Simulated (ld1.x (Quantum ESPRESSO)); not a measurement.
# Pseudopotential generation for Eu: PAW, PBEsol

Aim: build the potential from the settings below, then test how well it stands in for the atom: other configurations, scattering, ghost states and the plane-wave cutoff that it needs.

Method: ld1.x (Quantum ESPRESSO) 7.5, PBEsol, scalar-relativistic.

## 1. Settings

The settings as typed:

```
element                 : europium (Eu, Z = 63)
type                    : PAW
frozen core             : [Kr] 4d10
valence charge          : 17
reference configuration : 4f6 5s2 5p6 5d1 6s2 6p0
partial waves           : 5s (bound): rcut 1.95, rcutus 2.15 bohr; 6s (bound): rcut 1.95, rcutus 2.15 bohr; 5p (bound): rcut 2.10, rcutus 2.50 bohr; 6p (bound, empty): rcut 2.10, rcutus 2.50 bohr; 5d (bound): rcut 3.20, rcutus 3.50 bohr; 5d channel at 0.3 Ry: rcut 3.20, rcutus 3.50 bohr; 4f (bound): rcut 1.15, rcutus 1.55 bohr; 4f channel at -0.15 Ry: rcut 1.15, rcutus 1.55 bohr
local potential         : all-electron potential smoothed inside 2.35 bohr (lloc = -2)
core correction         : not asked for
augmentation charge     : BESSEL, radius 1.20 bohr
```

The nodes and maxima of the atom's own shells, from an earlier all-electron run, set the scale for the radii.

All-electron outer shells of the reference configuration (PBEsol, scalar-relativistic, ld1.x):

```
shell  level (eV)  outermost node (bohr)  outermost maximum (bohr)
   4p     -265.04                   0.30                      0.55
   4d     -141.46                   0.27                      0.57
   5s      -48.25                   0.67                      1.21
   5p      -26.64                   0.72                      1.38
   4f       -8.40                      –                      0.59
   6s       -4.08                   1.63                      3.43
   5d       -2.66                   0.81                      1.98
   6p       -1.32                   1.96                      4.57
```

## 2. Generation

The input, Eu.in:

```
 &input
   title='Eu', zed=63., rel=1, dft='PBESOL', iswitch=3,
   config='[Xe] 4f6 5d1 6s2 6p0',
   nld=4, rlderiv=3.80, eminld=-6.0, emaxld=5.0, deld=0.02
 /
 &inputp
   pseudotype=3, lpaw=.true., tm=.true., lloc=-2, rcloc=2.35,
   nlcc=.false.,
   which_augfun='BESSEL', rmatch_augfun=1.20,
   file_pseudopw='Eu.UPF', file_wfcaegen='ae.wfc', file_wfcncgen='nc.wfc', file_beta='beta', file_chi='chi', file_wfcusgen='us.wfc'
 /
8
5S  1  0   2.00   0.00  1.95  2.15  0.0
6S  2  0   2.00   0.00  1.95  2.15  0.0
5P  2  1   6.00   0.00  2.10  2.50  0.0
6P  3  1   0.00   0.00  2.10  2.50  0.0
5D  3  2   1.00   0.00  3.20  3.50  0.0
5D  3  2   0.00   0.30  3.20  3.50  0.0
4F  4  3   6.00   0.00  1.15  1.55  0.0
4F  4  3   0.00  -0.15  1.15  1.55  0.0
 &test
   configts(1)='4f6 5s2 5p6 5d1 6s2 6p0'
 /
```

Started as:

```
ld1.x < Eu.in > Eu.out
```

What the program wrote to Eu.out (without the banner and most projector matrices):

```text
     Program LD1 v.7.5
     --------------------------- All-electron run ----------------------------

     Eu
     scalar relativistic calculation

     atomic number is 63.00
     dft =PBESOL   lsd =0 sic =0 latt =0  beta=0.20 tr2=1.0E-14
     Exchange-correlation= PBESOL
                           (   1   4  10   8   0   0   0)
     mesh =1261 r(mesh) = 100.16965 a.u. xmin = -7.00 dx = 0.01250
     1 Ry =  13.60569312 eV, c = 137.03599908

     n l     nl                  e(Ry)          e(Ha)          e(eV)
     1 0     1S 1( 2.00)     -3554.1891     -1777.0945    -48357.2058
     2 0     2S 1( 2.00)      -584.0859      -292.0430     -7946.8936
     2 1     2P 1( 6.00)      -520.4942      -260.2471     -7081.6847
     3 0     3S 1( 2.00)      -128.9622       -64.4811     -1754.6206
     3 1     3P 1( 6.00)      -109.1762       -54.5881     -1485.4180
     4 0     4S 1( 2.00)       -25.9997       -12.9999      -353.7440
     4 1     4P 1( 6.00)       -19.4800        -9.7400      -265.0388
     3 2     3D 1(10.00)       -82.7131       -41.3566     -1125.3692
     5 0     5S 1( 2.00)        -3.5461        -1.7731       -48.2476
     5 1     5P 1( 6.00)        -1.9583        -0.9791       -26.6437
     4 2     4D 1(10.00)       -10.3972        -5.1986      -141.4606
     4 3     4F 1( 6.00)        -0.6174        -0.3087        -8.3995
     5 2     5D 1( 1.00)        -0.1955        -0.0978        -2.6601
     6 0     6S 1( 2.00)        -0.3001        -0.1500        -4.0827
     6 1     6P 1( 0.00)        -0.0968        -0.0484        -1.3167

     final scf error:  6.2E-15 reached in  33 iterations

     Etot =  -21680.359526 Ry,  -10840.179763 Ha, -294976.318511 eV

     Ekin =   23227.312875 Ry,   11613.656438 Ha,  316023.691053 eV
     Encl =  -52826.840537 Ry,  -26413.420269 Ha, -718745.781009 eV
     Eh   =    8394.910383 Ry,    4197.455192 Ha,  114218.574468 eV
     Exc  =    -475.742247 Ry,    -237.871124 Ha,   -6472.803023 eV

     normalization and overlap integrals

     s(1S/1S) =  1.000000  <r> =   0.0223  <r2> =    0.0007  r(max) =   0.0142
     s(2S/2S) =  1.000000  <r> =   0.0951  <r2> =    0.0107  r(max) =   0.0806
     s(2P/2P) =  1.000000  <r> =   0.0839  <r2> =    0.0086  r(max) =   0.0652
     s(3S/3S) =  1.000000  <r> =   0.2497  <r2> =    0.0712  r(max) =   0.2304
     s(3P/3P) =  1.000000  <r> =   0.2481  <r2> =    0.0714  r(max) =   0.2247
     s(4S/4S) =  1.000000  <r> =   0.5654  <r2> =    0.3608  r(max) =   0.5256
     s(4P/4P) =  1.000000  <r> =   0.5984  <r2> =    0.4072  r(max) =   0.5526
     s(3D/3D) =  1.000000  <r> =   0.2260  <r2> =    0.0601  r(max) =   0.1839
     s(5S/5S) =  1.000000  <r> =   1.3587  <r2> =    2.0765  r(max) =   1.2145
     s(5P/5P) =  1.000000  <r> =   1.5891  <r2> =    2.8698  r(max) =   1.3763
     s(4D/4D) =  1.000000  <r> =   0.6515  <r2> =    0.4923  r(max) =   0.5737
     s(4F/4F) =  1.000000  <r> =   0.8939  <r2> =    1.0537  r(max) =   0.5882
     s(5D/5D) =  1.000000  <r> =   2.8441  <r2> =    9.9770  r(max) =   1.9776
     s(6S/6S) =  1.000000  <r> =   4.0242  <r2> =   18.3819  r(max) =   3.4276
     s(6P/6P) =  1.000000  <r> =   5.6151  <r2> =   36.4025  r(max) =   4.5693

     ------------------------ End of All-electron run ------------------------

     --------------------- Generating PAW atomic setup --------------------

      Generating local potential from pseudized AE potential:
      Matching radius rcloc =   2.3500
      Enforcing V''(0)=0 (lloc=-2)

      Local pseudo, rcloc= 2.356 Estimated cut-off energy=     5.84 Ry

      Computing core charge for PAW:

       r > 0.88 : true rho core
       r < 0.88 : rho core = a sin(br)/r    a=  33.02  b=   3.04

      Integrated core pseudo-charge :  12.48
      Wfc-us  5S rcutus= 2.132  Estimated cut-off energy=    12.09 Ry
      Wfc-us  6S rcutus= 2.132  Estimated cut-off energy=    24.18 Ry
      Wfc-us  5P rcutus= 2.477  Estimated cut-off energy=    13.91 Ry
      Wfc-us  6P rcutus= 2.477  Estimated cut-off energy=    25.58 Ry
      Wfc-us  5D rcutus= 3.514  Estimated cut-off energy=     9.38 Ry
      Wfc-us  5D rcutus= 3.514  Estimated cut-off energy=    15.47 Ry
      Wfc-us  4F rcutus= 1.540  Estimated cut-off energy=    67.43 Ry
      Wfc-us  4F rcutus= 1.540  Estimated cut-off energy=    78.30 Ry

     Required augmentation: BESSEL   radius:    1.200000
     Suggested rho cutoff for augmentation: 104.81 Ry

     Estimated PAW energy = -634.021082 Ryd

     The PAW screened D coefficients
     0.28298     0.36374     0.00000     0.00000     0.00000     0.00000
     0.00000     0.00000
     0.36374     0.06392     0.00000     0.00000     0.00000     0.00000
     0.00000     0.00000
     0.00000     0.00000    -1.12812    -0.15395     0.00000     0.00000
     0.00000     0.00000
     0.00000     0.00000    -0.15395    -0.18872     0.00000     0.00000
     0.00000     0.00000
     0.00000     0.00000     0.00000     0.00000    -0.18824    -0.08751
     0.00000     0.00000
     0.00000     0.00000     0.00000     0.00000    -0.08751    -0.12064
     0.00000     0.00000
     0.00000     0.00000     0.00000     0.00000     0.00000     0.00000
    -3.57441    -1.75175
     0.00000     0.00000     0.00000     0.00000     0.00000     0.00000
    -1.75175    -0.87149

     The PAW descreened D coefficients (US)
    -3.09964    -1.29085     0.00000     0.00000     0.00000     0.00000
     0.00000     0.00000
    -1.29085    -0.69574     0.00000     0.00000     0.00000     0.00000
     0.00000     0.00000
     0.00000     0.00000    -0.11893    -1.17255     0.00000     0.00000
     0.00000     0.00000
     0.00000     0.00000    -1.17255    -0.90845     0.00000     0.00000
     0.00000     0.00000
     0.00000     0.00000     0.00000     0.00000     2.95987     1.22720
     0.00000     0.00000
     0.00000     0.00000     0.00000     0.00000     1.22720     0.06550
     0.00000     0.00000
     0.00000     0.00000     0.00000     0.00000     0.00000     0.00000
     0.53924     0.51417
     0.00000     0.00000     0.00000     0.00000     0.00000     0.00000
     0.51417     0.38088

     ------------------- End of pseudopotential generation -------------------

     [... the all-electron block is printed once more ...]


     Computing logarithmic derivative in   3.81193
     Computing logarithmic derivative in   3.81193
     Computing the partial wave expansion
     R is outside the sphere for l=    0 j= 0.00
     R is outside the sphere for l=    0 j= 0.00
     R is outside the sphere for l=    1 j= 0.00
     R is outside the sphere for l=    1 j= 0.00
     R is outside the sphere for l=    2 j= 0.00
     R is outside the sphere for l=    2 j= 0.00
     R is outside the sphere for l=    3 j= 0.00
     R is outside the sphere for l=    3 j= 0.00

     ---------------------- Testing the pseudopotential ----------------------

     Eu
     scalar relativistic calculation

     atomic number is 63.00   valence charge is 17.00
     dft = SLA  PW   PSX  PSC   lsd =0 sic =0 latt =0  beta=0.20 tr2=1.0E-14
     mesh =1261 r(mesh) = 100.16965 xmin = -7.00 dx = 0.01250

     n l     nl             e AE (Ry)        e PS (Ry)    De AE-PS (Ry)
     4 3     4F   1( 6.00)       -0.61735       -0.61728       -0.00007
     1 0     5S   1( 2.00)       -3.54614       -3.54610       -0.00004
     2 1     5P   1( 6.00)       -1.95827       -1.95824       -0.00003
     3 2     5D   1( 1.00)       -0.19552       -0.19550       -0.00002
     2 0     6S   1( 2.00)       -0.30007       -0.30007       -0.00000
     3 1     6P   1( 0.00)       -0.09677       -0.09677       -0.00000

     eps = 7.9E-15  iter = 29

     Etot =  -21680.359526 Ry,  -10840.179763 Ha, -294976.318511 eV
     Etotps =  -634.021078 Ry,    -317.010539 Ha,   -8626.296218 eV

     Ekin =     364.060834 Ry,     182.030417 Ha,    4953.299991 eV
     Encl =    -694.634549 Ry,    -347.317275 Ha,   -9450.984510 eV
     Ehrt =     172.295001 Ry,      86.147501 Ha,    2344.192916 eV
     Ecxc =    -475.742364 Ry,    -237.871182 Ha,   -6472.804615 eV

     ---------------------- End of pseudopotential test ----------------------
```

Wall time 2.4 s (1 thread of Neoverse-N1, shared host). This counts the later configuration tests of the new file too.

Partial waves on a coarse radial grid (AE all-electron, PS pseudo):

```csv
r (bohr),6p AE,6p PS
0.175,-0.0757,-0.0266
0.350,0.0659,-0.0989
0.525,0.1024,-0.1960
0.700,0.0016,-0.2910
0.875,-0.1084,-0.3585
1.050,-0.1751,-0.3820
1.225,-0.1938,-0.3578
1.400,-0.1751,-0.2942
1.575,-0.1319,-0.2071
1.750,-0.0749,-0.1136
1.925,-0.0119,-0.0265
2.100,0.0520,0.0488
2.275,0.1136,0.1135
2.450,0.1710,0.1710
2.625,0.2234,0.2234
2.800,0.2702,0.2702
2.975,0.3116,0.3116
3.150,0.3475,0.3475
3.325,0.3781,0.3781
3.500,0.4037,0.4037
3.675,0.4246,0.4246
3.850,0.4410,0.4410
4.025,0.4534,0.4534
4.200,0.4620,0.4620
4.375,0.4672,0.4672
4.550,0.4693,0.4693
```

## 3. Configuration tests

The input, Eu.test.in:

```
 &input
   title='Eu', zed=63., rel=1, dft='PBESOL', iswitch=2,
   config='[Xe] 4f6 5d1 6s2 6p0'
 /
 &test
   file_pseudo='Eu.UPF', nconf=8,
   configts(1)='4f6 5s2 5p6 5d1 6s2 6p0',
   configts(2)='4f7 5s2 5p6 5d0 6s2 6p0',
   configts(3)='4f7 5s2 5p6 5d0 6s1 6p0',
   configts(4)='4f7 5s2 5p6 5d0 6s0 6p0',
   configts(5)='4f7 5s2 5p6 5d1 6s1 6p0',
   configts(6)='4f7 5s2 5p6 5d0 6s0 6p1',
   configts(7)='4f7 5s2 5p6 5d0 6s1 6p1',
   configts(8)='4f5 5s2 5p6 5d0 6s0 6p0'
 /
```

Started as:

```
ld1.x < Eu.test.in > Eu.test.out
```

Eu.test.out, the pseudopotential blocks:

```text
     ---------------------- Testing the pseudopotential ----------------------

     Eu
     scalar relativistic calculation

     atomic number is 63.00   valence charge is 17.00
     dft =SLA  PW   PSX  PSC   lsd =0 sic =0 latt =0  beta=0.20 tr2=1.0E-14
     mesh =1261 r(mesh) = 100.16965 xmin = -7.00 dx = 0.01250

     n l     nl             e AE (Ry)        e PS (Ry)    De AE-PS (Ry)
     4 3     4F   1( 6.00)       -0.61735       -0.61728       -0.00007
     1 0     5S   1( 2.00)       -3.54614       -3.54610       -0.00004
     2 1     5P   1( 6.00)       -1.95827       -1.95824       -0.00003
     3 2     5D   1( 1.00)       -0.19552       -0.19550       -0.00002
     2 0     6S   1( 2.00)       -0.30007       -0.30007       -0.00000
     3 1     6P   1( 0.00)       -0.09677       -0.09677       -0.00000

     eps = 9.4E-15  iter = 31

     Etot =  -21680.359526 Ry,  -10840.179763 Ha, -294976.318511 eV
     Etotps =  -634.021078 Ry,    -317.010539 Ha,   -8626.296218 eV

     Ekin =     364.060834 Ry,     182.030417 Ha,    4953.299988 eV
     Encl =    -694.634549 Ry,    -347.317275 Ha,   -9450.984507 eV
     Ehrt =     172.295001 Ry,      86.147501 Ha,    2344.192916 eV
     Ecxc =    -475.742364 Ry,    -237.871182 Ha,   -6472.804615 eV

     ---------------------- End of pseudopotential test ----------------------
```

7 tests gave no usable energy difference (4f7 5s2 5p6 5d0 6s2 6p0; 4f7 5s2 5p6 5d0 6s1 6p0; 4f7 5s2 5p6 5d0 6s0 6p0; 4f7 5s2 5p6 5d1 6s1 6p0; others); the test run stopped with "negative rho".

## 4. Logarithmic derivatives

Taken from the files of the generation run. The phase is arctan(r·u′/u) with u = r·R, unwrapped, with energies in Ry. A pole is an energy at which the radial function vanishes at the test radius. The pseudo phase is shifted by a multiple of π to meet the all-electron one at the reference energy. Levels narrower than the energy grid can be missing from the poles. The last column is the largest difference on the grid between −1 and +1 Ry.

| channel | radius (bohr) | reference (Ry) | poles AE | poles PS | window around the reference with phases within 0.05 rad (Ry) | largest difference near zero (rad) |
| --- | --- | --- | --- | --- | --- | --- |
| s | 3.81 | -0.30 | -3.55, 0.66, 4.96 | -3.55, 0.66, 4.86 | below 2.5 | 0.000 |
| p | 3.81 | -0.10 | -1.94, 1.46 | -1.94, 1.45 | below 2.8 | 0.001 |
| d | 3.81 | -0.20 | 0.06, 2.98 | 0.06, 2.43 | below 1.1 | 0.004 |
| f | 3.81 | -0.62 | -0.60, 1.96 | -0.60, 1.97 | below 3.1 | 0.001 |

Phases (rad) along the scan:

```csv
E (Ry),d AE,d PS,p AE,p PS
-6.00,1.463,1.462,1.460,1.460
-5.48,1.458,1.457,1.454,1.454
-4.96,1.452,1.451,1.448,1.448
-4.44,1.445,1.444,1.440,1.440
-3.92,1.436,1.436,1.430,1.430
-3.40,1.426,1.425,1.417,1.417
-2.88,1.413,1.412,1.400,1.400
-2.36,1.395,1.395,1.371,1.371
-1.84,1.369,1.369,-1.728,-1.728
-1.32,1.326,1.325,-1.815,-1.815
-0.80,1.224,1.223,-1.909,-1.909
-0.28,-0.073,-0.073,-2.184,-2.184
0.24,-1.693,-1.693,-3.744,-3.744
0.76,-1.965,-1.968,-4.514,-4.515
1.28,-3.178,-3.375,-4.679,-4.681
1.80,-4.405,-4.494,-4.766,-4.770
2.32,-4.609,-4.686,-4.850,-4.861
2.84,-4.695,-4.806,-4.999,-5.051
3.36,-4.756,-5.003,-5.711,-6.447
3.88,-4.820,-6.302,-7.422,-7.587
4.40,-4.928,-7.527,-7.684,-7.748
4.92,-5.343,-7.697,-7.770,-7.817
```

## 5. Cutoff and ghost test in a Bessel basis

This step uses the generator's waves and projectors in a separate script. Basis: spherical Bessel functions vanishing at 20 bohr, q² up to the cutoff; potential fixed at the reference.

All-electron valence levels (Ry): 5s -3.5461, 6s -0.3001, 5p -1.9583, 6p -0.0968, 5d -0.1955, 4f -0.6173. The lowest levels of each channel (Ry) by cutoff; the last column sums, over occupied levels, occupation times the distance from the level at 400 Ry. A positive value at high cutoff is not a bound level.

```csv
cutoff (Ry),s #1,s #2,p #1,p #2,d #1,f #1,Σ f·Δε (mRy)
8,-3.5287,-0.2866,-1.9331,-0.0803,-0.1953,0.0969,4499.0
18,-3.5459,-0.2996,-1.9580,-0.0954,-0.1955,0.0969,4288.9
35,-3.5461,-0.3001,-1.9583,-0.0967,-0.1955,-0.4653,912.6
50,-3.5461,-0.3001,-1.9583,-0.0967,-0.1955,-0.6100,44.0
60,-3.5461,-0.3001,-1.9583,-0.0967,-0.1955,-0.6161,7.4
80,-3.5461,-0.3001,-1.9583,-0.0968,-0.1955,-0.6168,3.2
100,-3.5461,-0.3001,-1.9583,-0.0968,-0.1955,-0.6172,0.7
120,-3.5461,-0.3001,-1.9583,-0.0968,-0.1955,-0.6173,0.5
400,-3.5461,-0.3001,-1.9583,-0.0968,-0.1955,-0.6174,0.0
```

The sum stays within 10 mRy from 60 Ry and within 1 mRy from 100 Ry. The sum leaves out empty levels, which can need more. Ghost test: no level below the all-electron spectrum of its channel (s, p, d, f tested).

## 6. Summary of results

```
                                                quantity                        value
               cutoffs for 10 and 1 mRy, occupied levels             60 Ry and 100 Ry
                                            bound ghosts                   none found
                                     configuration tests  no usable energy difference
largest phase difference near zero energy, channels read                    0.004 rad
         lowest eigenvalue of the overlap (Bessel basis)                    0.098 (s)
```

**Reading.** The test run broke off, so later configurations gave nothing; no test gave an energy difference. It counts as of middling hardness, with 60 Ry needed at the looser tolerance. The slowest occupied level is 4f: taken alone it needs 80 Ry to come within 1 mRy, against 18 Ry for 6s. No bound ghost shows below the valence levels. Near zero energy the phases of the channels with partial waves agree within 0.004 rad. All of this concerns the isolated atom, not yet a solid.
